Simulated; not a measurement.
# Ca7Pd: from a guess to a relaxed structure, part 3 of 3

The task: take a trial cell of Ca7Pd to zero force and stress.

DFT PBE, scalar-relativistic, plane waves, PAW. The steps go on from the part before.

## 5. Full relaxation

The end of the coarse run is made exact in the group found at a tolerance of 0.06 Å and reduced to its primitive cell.

input.yaml reads:

```yaml
crystal:
  lattice:
    - [-4.1560337547, 4.1560337547, 4.1560337547]
    - [4.1560337547, -4.1560337547, 4.1560337547]
    - [4.1560337547, 4.1560337547, -4.1560337547]
  atoms:
    - { symbol: Ca, position: [0.0, 0.5, 0.5] }
    - { symbol: Ca, position: [0.5, 0.0, 0.5] }
    - { symbol: Ca, position: [0.5, 0.5, 0.0] }
    - { symbol: Ca, position: [0.4430916214, 0.4430916214, 0.4430916214] }
    - { symbol: Ca, position: [0.0, 0.0, 0.5569083786] }
    - { symbol: Ca, position: [0.0, 0.5569083786, 0.0] }
    - { symbol: Ca, position: [0.5569083786, 0.0, 0.0] }
    - { symbol: Pd, position: [0.0, 0.0, 0.0] }
basis:
  ecutwfc: 420
kpoints:
  mp_grid: { grid: [6, 6, 6] }
hamiltonian:
  xc: pbe
scf:
  occupations: { method: gaussian, width: 0.1 }
output:
  forces: true
  stress: true
  eigenvalues: true
  write_density: true
  write_potential: true
  elf: true
  volumetric_format: npy
relax:
  adjacent_minimum: "off"
  f_tol: 0.01
  max_steps: 80
  cell: { stress_tol: 0.05 }
```

Started as:

```sh
dft run input.yaml --threads 1 --pin off --max-ram 2560MiB --backend cpu --events-out ev --progress --plain --runs-dir out
```

What it wrote:

```text
Warning: RAYON_NUM_THREADS=1 ignored (pool sized by the plan → 1); use --threads N
Engine: dft, x86_64-unknown-linux-gnu
Pseudopotentials: kind: paw
Pseudopotential: Ca, paw, valence charge 10, recommended cutoff 420 eV (normal), Ca.paw
Pseudopotential: Pd, paw, valence charge 18, recommended cutoff 420 eV (normal), Pd.paw
Functional definition: PBE
  parameter kappa = 0.804
  parameter beta = 0.06672455060314922
  exchange = pbe_x(kappa = kappa, mu = beta*pi^2/3)
  correlation = pbe_c(beta = beta)
Crystal: 8 atoms, lattice volume = 287.142 Å³
Basis set: ecut = 420 eV, 5481 PW (Γ), exchange–correlation on 100×100×100 points (8 copies of the dense FFT grid, shifted against one another)
Bands: 53, of which v1, the nominal top of the filled ones, is band 44 counted from 1 (43 counted from 0)
Symmetry: 24 space group operations
Space group: I-43m (ITA 217), of the structure as read, at distance tolerance 6.6e-5 Å
k-points: 16 of 216 (time reversal used)
Non-local potential: Ca, projectors of the file, l = 0: 3, l = 1: 2, l = 2: 2
Non-local potential: Pd, projectors of the file, l = 0: 2, l = 1: 2, l = 2: 2, l = 3: 1
PAW form: soft (Blöchl's): semilocal exchange-correlation on the pseudo side does not see the compensation charge
PAW one-centre angular grid: Ca, 110 points (default); XC on 64 Gauss nodes
PAW one-centre angular grid: Pd, 590 points (default); XC on 64 Gauss nodes
Initial density: superposition of atomic densities (neutral atoms: chi_scale 0, normalization atom), corrected by the library's trained network
Initial wavefunctions: pseudopotential atomic-orbital guess
Functional: x = pbe(κ = 0.804, μ = 0.2195149727645171), c = pbe(β = 0.06672455060314922)
SCF iter   1: F=—  HF=-19690.837374 eV  |F-HF|=—  |Δ(HF+E_count)|=         —  Δρ=2.42e-3  dr2=2.56e-2  ethr=1.77e-3  ⟨swp⟩=11.3  Hψ=3928  notcnv=0
preconditioner: auto → Kerker (q_TF=auto, 2.240 Å⁻¹)  [metal: Δε(μ)=0.081 eV  Ē_g=2.475 eV  σ=0.100 eV  W_gap=0.42  n_scr=54 (ndim 8)  ℏωp=10.7 eV  f_vac=0.000  D(μ)=6.13/eV (n_scr^D=42)]
SCF iter   2: F=—  HF=-19690.845649 eV  |F-HF|=—  |Δ(HF+E_count)|=   8.28e-3  Δρ=2.06e-3  dr2=2.42e-2  ethr=2.91e-5  ⟨swp⟩=2.1  Hψ=1155  notcnv=0
SCF iter   3: F=—  HF=-19690.843685 eV  |F-HF|=—  |Δ(HF+E_count)|=   1.96e-3  Δρ=7.86e-4  dr2=5.22e-3  ethr=2.75e-5  ⟨swp⟩=2.0  Hψ=920  notcnv=0
SCF iter   4: F=—  HF=-19690.843314 eV  |F-HF|=—  |Δ(HF+E_count)|=   3.71e-4  Δρ=4.53e-4  dr2=1.20e-3  ethr=5.93e-6  ⟨swp⟩=2.0  Hψ=946  notcnv=0
SCF iter   5: F=—  HF=-19690.843207 eV  |F-HF|=—  |Δ(HF+E_count)|=   1.07e-4  Δρ=1.65e-4  dr2=1.74e-4  ethr=1.36e-6  ⟨swp⟩=2.0  Hψ=1017  notcnv=0
SCF iter   6: F=—  HF=-19690.843187 eV  |F-HF|=—  |Δ(HF+E_count)|=   1.98e-5  Δρ=2.44e-5  dr2=2.75e-6  ethr=1.97e-7  ⟨swp⟩=2.0  Hψ=999  notcnv=0
SCF iter   7: F=—  HF=-19690.842962 eV  |F-HF|=—  |Δ(HF+E_count)|=   2.25e-4  Δρ=8.93e-6  dr2=4.02e-7  ethr=3.12e-9  ⟨swp⟩=2.3  Hψ=1164  notcnv=0
SCF iter   8: F=-19690.842962 eV  HF=-19690.842962 eV  |F-HF|=2.54e-9  |Δ(HF+E_count)|=   2.36e-8  Δρ=1.72e-6  dr2=1.38e-8  ethr=1.14e-10  ⟨swp⟩=15.6  Hψ=5745  notcnv=0
SCF 1 converged in 8 iterations: F = -19690.842962 eV  dr2 = 1.38e-8
relax step   1: F+E_penalty+E_count = -19690.84296209 eV  Δ(F+E_penalty+E_count) = +0.000e0 eV  max|allowed force component| = 9.702e-4 eV/Å  Δτ_max = 0.0000 Å  P = +0.121 GPa  Ω = 287.142 Å³  (8 SCF iters, dr2 threshold 1.00e-7 eV, accepted)
Crystal: 8 atoms, lattice volume = 288.178 Å³
Initial density: handed on by an earlier stage of this run
Initial wavefunctions: those handed on with the density
iter 1 solved again at ethr=3.88e-6 eV; its pass at ethr=3.10e-3 eV (dr2=3.41e-3 eV) is discarded
SCF iter   1: F=—  HF=-19690.844193 eV  |F-HF|=—  |Δ(HF+E_count)|=         —  Δρ=7.04e-4  dr2=3.91e-3  ethr=3.88e-6  ⟨swp⟩=1.0  Hψ=3010  notcnv=0
preconditioner: auto → Kerker (q_TF=auto, 2.239 Å⁻¹)  [metal: Δε(μ)=0.065 eV  Ē_g=2.474 eV  σ=0.100 eV  W_gap=0.34  n_scr=54 (ndim 8)  ℏωp=10.7 eV  f_vac=0.000  D(μ)=6.29/eV (n_scr^D=42)]
SCF iter   2: F=—  HF=-19690.843779 eV  |F-HF|=—  |Δ(HF+E_count)|=   4.14e-4  Δρ=4.73e-4  dr2=5.86e-4  ethr=3.88e-6  ⟨swp⟩=2.0  Hψ=1003  notcnv=0
SCF iter   3: F=—  HF=-19690.843696 eV  |F-HF|=—  |Δ(HF+E_count)|=   8.29e-5  Δρ=1.08e-4  dr2=1.51e-4  ethr=6.66e-7  ⟨swp⟩=2.0  Hψ=1499  notcnv=0
SCF iter   4: F=—  HF=-19690.843688 eV  |F-HF|=—  |Δ(HF+E_count)|=   8.34e-6  Δρ=2.98e-5  dr2=7.45e-6  ethr=1.71e-7  ⟨swp⟩=2.0  Hψ=1013  notcnv=0
SCF iter   5: F=—  HF=-19690.843450 eV  |F-HF|=—  |Δ(HF+E_count)|=   2.37e-4  Δρ=5.65e-6  dr2=2.14e-7  ethr=8.47e-9  ⟨swp⟩=2.0  Hψ=1056  notcnv=0
SCF iter   6: F=-19690.843450 eV  HF=-19690.843450 eV  |F-HF|=7.25e-9  |Δ(HF+E_count)|=   2.73e-9  Δρ=2.12e-6  dr2=1.94e-8  ethr=4.18e-11  ⟨swp⟩=10.5  Hψ=5209  notcnv=0
SCF 2 converged in 6 iterations: F = -19690.843450 eV  dr2 = 1.94e-8
relax step   2: F+E_penalty+E_count = -19690.84345035 eV  Δ(F+E_penalty+E_count) = -4.883e-4 eV  max|allowed force component| = 1.128e-4 eV/Å  Δτ_max = 0.0010 Å  P = +0.049 GPa  Ω = 288.178 Å³  energy of the carried Pulay correction = -5.822e-5 eV  (6 SCF iters, dr2 threshold 3.67e-8 eV, accepted)
Initial wavefunctions: pseudopotential atomic-orbital guess (no wavefunctions were taken with the density)
iter 1 solved again at ethr=3.68e-6 eV; its pass at ethr=3.10e-3 eV (dr2=3.23e-3 eV) is discarded
SCF iter   1: F=—  HF=-19690.843717 eV  |F-HF|=—  |Δ(HF+E_count)|=         —  Δρ=1.17e-5  dr2=3.68e-8  ethr=3.68e-6  ⟨swp⟩=4.1  Hψ=6103  notcnv=0
eigensolver tolerance schedule: the retry pair's looser diagonalisation over-reported the residual by 87976.47 of it (diagonalisation noise at an unbounded share of the residual, at the tolerance the schedule requests for it); recorded, not acted on — ethr = c·dr2/N_el stays at c = 1.0e-1
preconditioner: auto → Kerker (q_TF=auto, 2.239 Å⁻¹)  [metal: Δε(μ)=0.069 eV  Ē_g=2.458 eV  σ=0.100 eV  W_gap=0.36  n_scr=54 (ndim 8)  ℏωp=10.7 eV  f_vac=0.000  D(μ)=6.28/eV (n_scr^D=42)]
SCF iter   2: F=—  HF=-19690.843505 eV  |F-HF|=—  |Δ(HF+E_count)|=   2.12e-4  Δρ=6.11e-6  dr2=1.15e-8  ethr=4.18e-11  ⟨swp⟩=3.4  Hψ=2289  notcnv=0
SCF iter   3: F=—  HF=-19690.843505 eV  |F-HF|=—  |Δ(HF+E_count)|=   5.76e-7  Δρ=2.61e-6  dr2=6.46e-9  ethr=1.30e-11  ⟨swp⟩=2.0  Hψ=1506  notcnv=0
SCF iter   4: F=—  HF=-19690.843505 eV  |F-HF|=—  |Δ(HF+E_count)|=   1.10e-7  Δρ=5.68e-7  dr2=9.16e-10  ethr=7.34e-12  ⟨swp⟩=2.0  Hψ=1029  notcnv=0
SCF iter   5: F=—  HF=-19690.843505 eV  |F-HF|=—  |Δ(HF+E_count)|=  2.51e-10  Δρ=3.27e-7  dr2=2.08e-10  ethr=1.04e-12  ⟨swp⟩=2.0  Hψ=950  notcnv=0
SCF iter   6: F=-19690.843505 eV  HF=-19690.843505 eV  |F-HF|=1.82e-11  |Δ(HF+E_count)|=   1.14e-9  Δρ=6.53e-8  dr2=1.86e-11  ethr=1.00e-12  ⟨swp⟩=8.2  Hψ=3829  notcnv=0
SCF 3 converged in 6 iterations: F = -19690.843505 eV  dr2 = 1.86e-11
relax step   3: F+E_penalty+E_count = -19690.84350534 eV  Δ(F+E_penalty+E_count) = -5.500e-5 eV  max|allowed force component| = 1.040e-4 eV/Å  Δτ_max = 0.0000 Å  P = +0.049 GPa  Ω = 288.178 Å³  stress off target by 4.89e-2 GPa  SCF on the basis re-selected at this cell (its energy is not comparable with the rows above)  (6 SCF iters)
basis re-selected at this cell: Δ(F+E_penalty+E_count) = -5.500e-5 eV, ΔP = -0.000 GPa vs the last step (what re-selecting the basis moved, of the pressure what is left beyond the Pulay correction that the steps carried, after the strain that the cell walked since its last selection, with what the two solves' SCF thresholds leave and, on support functions, any second-order correction that the steps lacked; it is no measure of the basis error at this ecutwfc). This SCF's stress stands 4.89e-2 GPa from its target on what of the cell is left free (relax.cell.stress_tol is 5.00e-2 GPa) and its largest allowed force component is 1.04e-4 eV/Å (relax.f_tol is 1.00e-2 eV/Å): within both
SCF converged after 6 iterations
Free energy (F): -19690.843505 eV
Harris-Foulkes:  -19690.843505 eV  (|F-HF|=1.82e-11)
Internal energy: -19690.812122 eV  (E = F + TS)
E sigma→0 (E₀):  -19690.827813 eV
Entropy (-TS):   -0.031384 eV (-3.923 meV/atom)
Fermi energy:    6.160605 eV
--- Per-component energies (eV) ---
  E_band       = -1504.305027
  E_kinetic    = 2449.576897
  E_local      = -9033.657117  (includes V_loc(G=0)·N_el)
  E_nonlocal   = 664.442424
  E_hartree    = 3298.999402
  E_xc         = -1121.602497
  E_vxc        = -1399.340148  (∫ρ·V_xc dr)
  E_paw        = -9759.438478  (= ΣΔE_a)
  E_vpaw       = -783.325830  (= ΣTr[D̂ρ^β])
  E_aug_tail   = 0.000168  (compensation charges beyond the density's cutoff)
  E_ewald      = -6189.132921
  E_smearing   = -0.031384  (= −TS)
  E_closure    = -0.000000  (closes the sum)
  Σ components = -19690.843505   (vs F -19690.843505, Δ=0.00e0)
--- Forces (eV/Å), atoms counted from 1 ---
  atom   1  Ca    -0.00000000     0.00000000    -0.00000000
  atom   2  Ca    -0.00000000     0.00000000     0.00000000
  atom   3  Ca     0.00000000     0.00000000    -0.00000000
  atom   4  Ca    -0.00010396    -0.00010396    -0.00010396
  atom   5  Ca     0.00010396     0.00010396    -0.00010396
  atom   6  Ca     0.00010396    -0.00010396     0.00010396
  atom   7  Ca    -0.00010396     0.00010396     0.00010396
  atom   8  Pd    -0.00000000    -0.00000000     0.00000000
  max |Σ_I F_I| component: 3.53e-18 eV/Å
--- Stress (GPa, compression-positive) ---
        0.048921      -0.000000       0.000000
        0.000000       0.048921       0.000000
        0.000000       0.000000       0.048921
  P = ⅓ Tr σ = 0.0489 GPa (0.489 kbar)
--- Band table (eV; the first three rows and the last of 16) ---
  k-point 0: bands = ["-77.3991", "-43.1413", "-43.1413", "-43.1413", "-35.6981", "-35.6872", "-35.6872", "-35.6246", "-35.6246", "-35.6246", "-35.6200", "-16.8125", "-16.8125", "-16.8125", "-16.8005", "-16.8005", "-16.8005", "-16.6826", "-16.6826", "-16.6826", "-16.6336", "-16.6336", "-16.5792", "-16.5792", "-16.5792", "-16.5640", "-16.5630", "-16.5630", "-16.5630", "-16.5619", "-16.5619", "-16.5619", "1.9141", "4.0776", "4.0776", "4.0776", "4.0975", "4.0975", "4.9049", "5.4903", "5.4903", "5.7457", "5.7457", "5.7457", "6.3017", "6.3017", "6.3017", "6.5278", "6.5278", "6.5278", "7.0208", "7.0208", "7.6000"]
  k-point 1: bands = ["-77.3991", "-43.1413", "-43.1413", "-43.1413", "-35.6970", "-35.6875", "-35.6874", "-35.6248", "-35.6246", "-35.6245", "-35.6207", "-16.8128", "-16.8098", "-16.8051", "-16.7936", "-16.7906", "-16.7862", "-16.6869", "-16.6821", "-16.6810", "-16.6351", "-16.6346", "-16.5884", "-16.5834", "-16.5818", "-16.5705", "-16.5682", "-16.5679", "-16.5658", "-16.5647", "-16.5626", "-16.5617", "2.0554", "4.0663", "4.0782", "4.1096", "4.1152", "4.1232", "4.7643", "5.2207", "5.3803", "5.5770", "5.6473", "5.6869", "6.3246", "6.3763", "6.4591", "6.5086", "6.7085", "6.7290", "7.1507", "7.1972", "7.5925"]
  k-point 2: bands = ["-77.3991", "-43.1413", "-43.1413", "-43.1413", "-35.6943", "-35.6885", "-35.6876", "-35.6252", "-35.6244", "-35.6242", "-35.6222", "-16.8104", "-16.8014", "-16.7896", "-16.7754", "-16.7717", "-16.7501", "-16.7023", "-16.6856", "-16.6756", "-16.6371", "-16.6342", "-16.6169", "-16.5968", "-16.5914", "-16.5850", "-16.5802", "-16.5710", "-16.5699", "-16.5662", "-16.5641", "-16.5619", "2.4659", "3.8107", "4.0796", "4.1412", "4.1826", "4.2053", "4.3335", "5.0246", "5.1793", "5.3174", "5.5208", "5.8936", "6.2595", "6.3961", "6.6792", "6.7395", "6.8869", "7.0397", "7.3588", "7.4091", "7.6434"]
  k-point 15: bands = ["-77.3991", "-43.1413", "-43.1413", "-43.1413", "-35.6892", "-35.6892", "-35.6879", "-35.6263", "-35.6263", "-35.6263", "-35.6214", "-16.7686", "-16.7686", "-16.7686", "-16.6986", "-16.6986", "-16.6986", "-16.6836", "-16.6836", "-16.6836", "-16.6735", "-16.6735", "-16.6383", "-16.6383", "-16.6383", "-16.6077", "-16.6077", "-16.6077", "-16.6012", "-16.5692", "-16.5692", "-16.5692", "3.8675", "3.8675", "3.9288", "4.2464", "4.2464", "4.2464", "4.2902", "4.2902", "4.2902", "4.6903", "4.6903", "6.6930", "6.6930", "6.6930", "6.8314", "6.8314", "6.8314", "7.5585", "7.6436", "7.6436", "7.6436"]
--- Relaxed structure (2 steps of the walk, 2 accepted, 1 SCFs on fresh bases) ---
  F+E_penalty+E_count = -19690.84350534 eV   max|allowed force component| = 1.040e-4 eV/Å   (the final SCF, on the basis selected at the relaxed cell)
  cell:  # Å, volume = 288.1777 Å³
    - [-4.1610229220092565, 4.1610229220092565, 4.1610229220092565]
    - [4.1610229220092565, -4.1610229220092565, 4.1610229220092565]
    - [4.1610229220092565, 4.1610229220092565, -4.1610229220092565]
  atoms:
    - { symbol: Ca, position: [1.6304640380678291e-21, 0.5, 0.5] }
    - { symbol: Ca, position: [0.5, 3.2609280761357308e-21, 0.5] }
    - { symbol: Ca, position: [0.5, 0.5, -1.6304640380677983e-21] }
    - { symbol: Ca, position: [0.4429522618050426, 0.4429522618050426, 0.4429522618050426] }
    - { symbol: Ca, position: [0.0, 0.0, 0.5570477381949577] }
    - { symbol: Ca, position: [0.0, 0.5570477381949577, 0.0] }
    - { symbol: Ca, position: [0.5570477381949577, 0.0, 0.0] }
    - { symbol: Pd, position: [1.6304640380678317e-21, 3.2609280761356093e-21, -1.6304640380678857e-21] }
```

Run time: 21 s. Hardware: 1 thread of AMD EPYC 9R45 (Zen 5), shared host; peak memory 0.61 GiB.

Step by step:

| step | energy from step 1 (eV/cell) | largest force component (eV/Å) | pressure (GPa) | volume (Å³) |
| --- | --- | --- | --- | --- |
| 1 | 0.0000 | 0.0010 | 0.12 | 287.14 |
| 2 | -0.0005 | 0.0001 | 0.05 | 288.18 |
| 3 | -0.0005 | 0.0001 | 0.05 | 288.18 |

Step 1 is the start. Step 3 repeats the geometry before it on a plane-wave basis chosen anew for that cell, so its energy need not be comparable with the rows above.

Lengths and angles in the start's conventional setting:

|  | before | after | change |
| --- | --- | --- | --- |
| a (Å) | 8.312 | 8.322 | +0.1 % |
| b (Å) | 8.312 | 8.322 | +0.1 % |
| c (Å) | 8.312 | 8.322 | +0.1 % |
| volume (Å³/atom) | 35.89 | 36.02 | +0.4 % |
| shortest distance (Å) | 3.190 | 3.192 | +0.1 % |
| space group (0.01 Å) | I-43m | I-43m | same |

The run keeps the 24 symmetry operations of the start, so it could not have lowered the symmetry.

The maps below are laid out on this run's own conventional cell (a, b, c = 8.322, 8.322, 8.322 Å).

Density in a lattice plane of the grid's cell (edges 8.32 and 8.32 Å, at 0.000 of the third edge), which holds Ca and Pd.

Ten even steps from ' ' (0.05 e/Å³) to '@' (13.91 e/Å³):
```
##++..                ::--::                ..++
..                                              
                                                
                                                
                                                
                                                
                                                
                                                
--::                  ::--::                  ::
==--..              ..--==--..              ..--
--::                  ::--::                  ::
                                                
                                                
                                                
                                                
                                                
                                                
..                                              
##++..                ::--::                ..++
@@%%::              ..--==--..              ::%%
```
Columns run along the first of these edges and rows up along the second, over one cell in 24 and 20 even steps from the bottom left corner. Atoms in the plane (fractional): Ca at (0.50, 0.00), Ca at (0.50, 0.50), Ca at (0.00, 0.50), Pd at (0.00, 0.00).

ELF in the same plane.

Ten even steps from '0' (0.05) to '9' (0.86):
```
554223320189998102332245
442223330026862003332224
222233343100000134333222
333333345654345654333333
333333456777777765433333
112345566654345666554321
000146775200000257764100
862026762026862026762026
998105750189998105750189
899304740399899304740399
998105750189998105750189
862026762026862026762026
000146775200000257764100
112345566654345666554321
333333456777777765433333
333333345654345654333333
222233343100000134333222
442223330026862003332224
554223320189998102332245
245223310399899301332254
```
Columns run along the first of these edges and rows up along the second, over one cell in 24 and 20 even steps from the bottom left corner. Atoms in the plane (fractional): Ca at (0.50, 0.00), Ca at (0.50, 0.50), Ca at (0.00, 0.50), Pd at (0.00, 0.00).

Both are smooth fields of the valence electrons: close to the nuclei they are not physical.

Maxima of ELF outside the ion cores: 0.67 between the atoms, 2.1 Å from Ca.

## 6. Results

This closing draws on all 3 parts. Changes of volume or cell count from the first structure of part 1.

| quantity | value |
| --- | --- |
| symmetry at the end (tolerance 0.05 Å) | space group I-43m (No. 217) |
| conventional cell | a = 8.322 Å, b = 8.322 Å, c = 8.322 Å, α = 90.00°, β = 90.00°, γ = 90.00° |
| volume | 36.02 Å³/atom |
| energy over the elements | +0.01 eV/atom |
| gap on the mesh | none (metal) |

What this shows: The space group I-43m (No. 217) is kept, and the volume per atom grows by 31.6 % from the first guess. The formation energy of this structure is too near zero to say whether it is bound against the elements. No finished test with a distortion of lower symmetry is shown, so the end may be a saddle point. Other magnetic orders were not searched.
